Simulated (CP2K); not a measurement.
# PM6 run of CH2F3OSi (SMILES FC(F)(F)O[SiH2])

What is the vertical ionisation energy of CH2F3OSi at PM6? 

The results are computed with CP2K 2026.2.

1 further run of the same task is left out (set aside as unsound or not needed).

### 1 The structure to begin with

The species is CH2F3OSi (8 atoms), meant as a doublet with charge 0. As SMILES, `FC(F)(F)O[SiH2]`. Geometry: relaxed at GFN2-xTB. This is one conformer, not always the lowest.

Bond lengths: F1–C2 1.350 Å, C2–F3 1.349 Å, C2–F4 1.333 Å, C2–O5 1.286 Å, O5–Si6 1.687 Å, Si6–H7 1.454 Å, Si6–H8 1.445 Å. Angles: F1–C2–F3 104.7°, F1–C2–F4 106.1°, F1–C2–O5 113.6°, F3–C2–F4 106.2°, F3–C2–O5 113.6°, F4–C2–O5 111.9°, C2–O5–Si6 124.8°, O5–Si6–H7 107.8°, O5–Si6–H8 96.0°, H7–Si6–H8 123.7°.

### 2 The energy at PM6

Contents of qs.inp:

```
&GLOBAL
 PROJECT_NAME qs
 RUN_TYPE ENERGY
 PRINT_LEVEL MEDIUM
&END GLOBAL

&FORCE_EVAL
 METHOD QS
 &DFT
  MULTIPLICITY 2
  UKS T
  &QS
   METHOD PM6
   EPS_DEFAULT 1.0E-10
   &SE
    &COULOMB
     CUTOFF [angstrom] 50
     RC_RANGE [angstrom] 0
    &END COULOMB
    &EXCHANGE
     CUTOFF [angstrom] 50
     RC_RANGE [angstrom] 0
    &END EXCHANGE
   &END SE
  &END QS
  &POISSON
   PERIODIC NONE
   POISSON_SOLVER ANALYTIC
  &END POISSON
  &SCF
   SCF_GUESS ATOMIC
   EPS_SCF 1.0E-06
   MAX_SCF 30
   &OT
    MINIMIZER DIIS
    PRECONDITIONER FULL_SINGLE_INVERSE
   &END OT
   &OUTER_SCF
    EPS_SCF 1.0E-06
    MAX_SCF 8
   &END OUTER_SCF
  &END SCF
  &PRINT
   &MOMENTS
    PERIODIC F
    REFERENCE COM
    MAX_MOMENT 1
   &END MOMENTS
   &MO_CUBES
    NLUMO 1
    NHOMO -1
    WRITE_CUBE F
   &END MO_CUBES
   &HIRSHFELD OFF
   &END HIRSHFELD
  &END PRINT
 &END DFT
 &SUBSYS
  &CELL
   ABC 13.8 13.5 12
   PERIODIC NONE
  &END CELL
  &COORD
   F      7.420675     4.976430     6.355790
   C      7.947325     6.155240     5.961780
   F      8.686475     6.568990     7.011290
   F      8.812025     5.867800     4.988710
   O      7.066515     7.012100     5.582340
   Si     5.755805     7.520900     6.514510
   H      4.987975     6.342030     6.881170
   H      5.289085     8.523570     5.583760
  &END COORD
 &END SUBSYS
&END FORCE_EVAL
```

Started as:

```console
$ OMP_NUM_THREADS=1 cp2k.psmp -i qs.inp -o qs.out
```

The program printed (excerpt; [...] marks lines left out):

```text
CP2K| version string:                                       CP2K version 2026.2
[...]
 GLOBAL| Method name                                                        CP2K
[...]
 GLOBAL| Run type                                                         ENERGY
[...]
                             - Atoms:                                          8
[...]
                             - Spherical basis functions:                     31
[...]
 Number of electrons:                                                         19
[...]
     1 OT DIIS     0.80E-01    0.0     0.14218066       -65.0715369107 -6.51E+01
[...]
     4 OT DIIS     0.80E-01    0.0     0.00000099       -70.8300139857 -1.94E-09
  *** SCF run converged in     4 steps ***
  Core-core repulsion energy [eV]:                           3347.39594860251782
  Core Hamiltonian energy [eV]:                             -3213.66206560525234
  Two-electron integral energy [eV]:                        -4122.23316425455141
  Electronic energy [eV]:                                   -5274.77864773252713
  Total energy [eV]:                                        -1927.38269913001000
  Atomic reference energy [eV]:                              1919.39333840490099
  Heat of formation [kcal/mol]:                              -184.23904974489795
[...]
 SE_DIPOLE| Moment [Debye]          2.40292396      -0.97215825      -0.60580116
 SE_DIPOLE| Derivative [a.u.]       0.00000000       0.00000000       0.00000000
 *** WARNING in qs_scf_post_se.F:140 :: Printing of MO cube files not ***
 *** implemented for Semi-Empirical method.                           ***
 ENERGY| Total FORCE_EVAL ( QS ) energy [hartree]            -70.830013985695459
[...]
```

Wall time 1.2 s (1 thread of Arm Neoverse V1, shared host).

### 3 The singlet cation at the same level

Contents of molecule.inp:

```
&GLOBAL
  PROJECT molecule
  RUN_TYPE ENERGY
  PRINT_LEVEL MEDIUM
&END GLOBAL

&FORCE_EVAL
  METHOD QS
  &DFT
    CHARGE 1
    MULTIPLICITY 1
    &QS
      METHOD PM6
      EPS_DEFAULT 1.0E-10
      &SE
        &COULOMB
          CUTOFF [angstrom] 50
          RC_RANGE [angstrom] 0
        &END COULOMB
        &EXCHANGE
          CUTOFF [angstrom] 50
          RC_RANGE [angstrom] 0
        &END EXCHANGE
      &END SE
    &END QS
    &POISSON
      PERIODIC NONE
      POISSON_SOLVER ANALYTIC
    &END POISSON
    &SCF
      SCF_GUESS ATOMIC
      EPS_SCF 1.0E-06
      MAX_SCF 150
      ADDED_MOS 8
      &DIAGONALIZATION
        ALGORITHM STANDARD
      &END DIAGONALIZATION
      &MIXING
        METHOD DIRECT_P_MIXING
        ALPHA 0.4
      &END MIXING
    &END SCF
    &PRINT
      &MOMENTS
        PERIODIC F
        REFERENCE COM
        MAX_MOMENT 1
      &END MOMENTS
      &MO ON
        ENERGIES T
        OCCUPATION_NUMBERS T
        NDIGITS 6
        &EACH
          QS_SCF 0
        &END EACH
        ADD_LAST NUMERIC
      &END MO
      &HIRSHFELD OFF
      &END HIRSHFELD
    &END PRINT
  &END DFT
  &SUBSYS
    &CELL
      ABC [angstrom] 13.8 13.5 12
      PERIODIC NONE
    &END CELL
    &COORD
      F      7.420675     4.976430     6.355790
      C      7.947325     6.155240     5.961780
      F      8.686475     6.568990     7.011290
      F      8.812025     5.867800     4.988710
      O      7.066515     7.012100     5.582340
      Si     5.755805     7.520900     6.514510
      H      4.987975     6.342030     6.881170
      H      5.289085     8.523570     5.583760
    &END COORD
  &END SUBSYS
&END FORCE_EVAL
```

Started as:

```console
$ OMP_NUM_THREADS=1 cp2k.psmp -i molecule.inp -o molecule.out
```

The program printed (excerpt; [...] marks lines left out):

```text
CP2K| version string:                                       CP2K version 2026.2
[...]
 GLOBAL| Method name                                                        CP2K
[...]
 GLOBAL| Run type                                                         ENERGY
[...]
                             - Atoms:                                          8
[...]
                             - Spherical basis functions:                     31
[...]
 Number of electrons:                                                         36
[...]
     1 P_Mix/Diag. 0.40E+00    0.0     0.81216060       -64.4200108537 -6.44E+01
[...]
    17 DIIS/Diag.  0.22E-06    0.0     0.00000040       -70.5552179175 -7.94E-12
  *** SCF run converged in    17 steps ***
  Core-core repulsion energy [eV]:                           3347.39594860251782
  Core Hamiltonian energy [eV]:                             -3181.81912274392926
  Two-electron integral energy [eV]:                        -4170.96388738976566
  Electronic energy [eV]:                                   -5267.30106643881209
  Total energy [eV]:                                        -1919.90511783629427
  Atomic reference energy [eV]:                              1919.39333840490099
  Heat of formation [kcal/mol]:                               -11.80191499208793
[...]
 SE_DIPOLE| Moment [Debye]          8.58781106      -6.39258143      -4.07036249
 SE_DIPOLE| Derivative [a.u.]       0.00000000       0.00000000       0.00000000
 ENERGY| Total FORCE_EVAL ( QS ) energy [hartree]            -70.555217917508202
[...]
```

Run time: 0.33 s. Hardware: 1 thread of Arm Neoverse V1, shared host.

### 4 Summary of results

At PM6:

```
                                          quantity            value
                    doublet CH2F3OSi: total energy     -70.83001 Eh
                   doublet CH2F3OSi: dipole moment           2.66 D
               doublet CH2F3OSi: heat of formation  -184.2 kcal/mol
                      singlet cation: total energy     -70.55522 Eh
                       singlet cation: HOMO energy        -17.05 eV
                       singlet cation: LUMO energy         -7.32 eV
                     singlet cation: HOMO–LUMO gap          9.73 eV
                 singlet cation: heat of formation   -11.8 kcal/mol
vertical ionisation energy (to the singlet cation)         7.478 eV
```

In words: The vertical ionisation energy comes to 7.48 eV (721 kJ/mol). Only the singlet of the ionised species was computed; a triplet could lie lower.
